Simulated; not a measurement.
# HfO3F: the cost of one run

Program: an electronic-structure code. Level of theory: DFT PBE, scalar-relativistic, plane waves, PAW. These are calculated values, not measurements.

1 further run of the same task is left out (set aside as unsound or not needed).

## 1. Starting point

The structure is tetragonal, space group P4/mmm (No. 123). The conventional cell has a = 4.221 Å, b = 4.221 Å, c = 4.089 Å, α = 90.00°, β = 90.00°, γ = 90.00°. Hf (site symmetry 4/mmm) has 6 O at 2.04 to 2.11 Å as nearest neighbours. O (site symmetry mmm) is surrounded by 2 Hf at 2.11 Å and 2 F at 2.11 Å. O (site symmetry 4/mmm) has 2 Hf at 2.04 Å as nearest neighbours. F (site symmetry 4/mmm) has 4 O at 2.11 Å as nearest neighbours.

As a file:

```cif
data_structure
_symmetry_space_group_name_H-M 'P4/mmm'
_symmetry_Int_Tables_number 123
_cell_length_a 4.2214
_cell_length_b 4.2214
_cell_length_c 4.0891
_cell_angle_alpha 90.000
_cell_angle_beta 90.000
_cell_angle_gamma 90.000
_cell_volume 72.87
loop_
_atom_site_label
_atom_site_type_symbol
_atom_site_symmetry_multiplicity
_atom_site_Wyckoff_symbol
_atom_site_fract_x
_atom_site_fract_y
_atom_site_fract_z
_atom_site_occupancy
Hf1 Hf 1 d 0.50000 0.50000 0.50000 1
O1 O 2 e 0.00000 0.50000 0.50000 1
O2 O 1 c 0.50000 0.50000 0.00000 1
F1 F 1 b 0.00000 0.00000 0.50000 1
```

It is the end of an earlier relaxation with the same method, from a database cell with other species swapped in; it needn't be the stable form of this composition. At a tolerance of 0.05 Å it has space group P4/mmm (No. 123); it has 14.57 Å³/atom, an uncorrected energy of -1.49 eV/atom over the elements.

## 2. Electronic structure at the relaxed geometry

input.yaml

```yaml
crystal:
  lattice:
    - [4.2214203301, 0.0, 0.0]
    - [0.0, 4.2214203301, 0.0]
    - [0.0, 0.0, 4.089090984]
  atoms:
    - { symbol: Hf, position: [0.5, 0.5, 0.5] }
    - { symbol: O, position: [0.0, 0.5, 0.5] }
    - { symbol: O, position: [0.5, 0.0, 0.5] }
    - { symbol: O, position: [0.5, 0.5, 0.0] }
    - { symbol: F, position: [0.0, 0.0, 0.5] }
basis:
  ecutwfc: 420
kpoints:
  mp_grid: { grid: [10, 10, 10] }
  band_path:
    path:
      - [[0.0, 0.0, 0.0], [0.0, 0.5, 0.0], [0.5, 0.5, 0.0], [0.0, 0.0, 0.0], [0.0, 0.0, 0.5], [0.0, 0.5, 0.5], [0.5, 0.5, 0.5], [0.0, 0.0, 0.5]]
      - [[0.0, 0.5, 0.0], [0.0, 0.5, 0.5]]
      - [[0.5, 0.5, 0.0], [0.5, 0.5, 0.5]]
    npoints: 14
hamiltonian:
  xc: pbe
scf:
  occupations: { method: gaussian, width: 0.1 }
  n_extra_bands: 12
output:
  forces: true
  stress: true
  eigenvalues: true
  populations: true
  dos: { projected: true, de: 0.02, nscf_kmesh: { grid: [12, 12, 12] } }
  bader: true
  write_density: true
  write_potential: true
  elf: true
  volumetric_format: npy
```

On the command line:

```console
> dft run input.yaml --threads 1 --pin off --max-ram 2560MiB --backend cpu --events-out ev --progress --plain --runs-dir out
```

**Question.** How long does this run take on 1 thread of Intel Xeon Platinum 8259CL at 2.50GHz (Skylake/Cascade Lake), shared host, and how much memory does it need?

About 90 s, with a peak of 0.67 GiB.
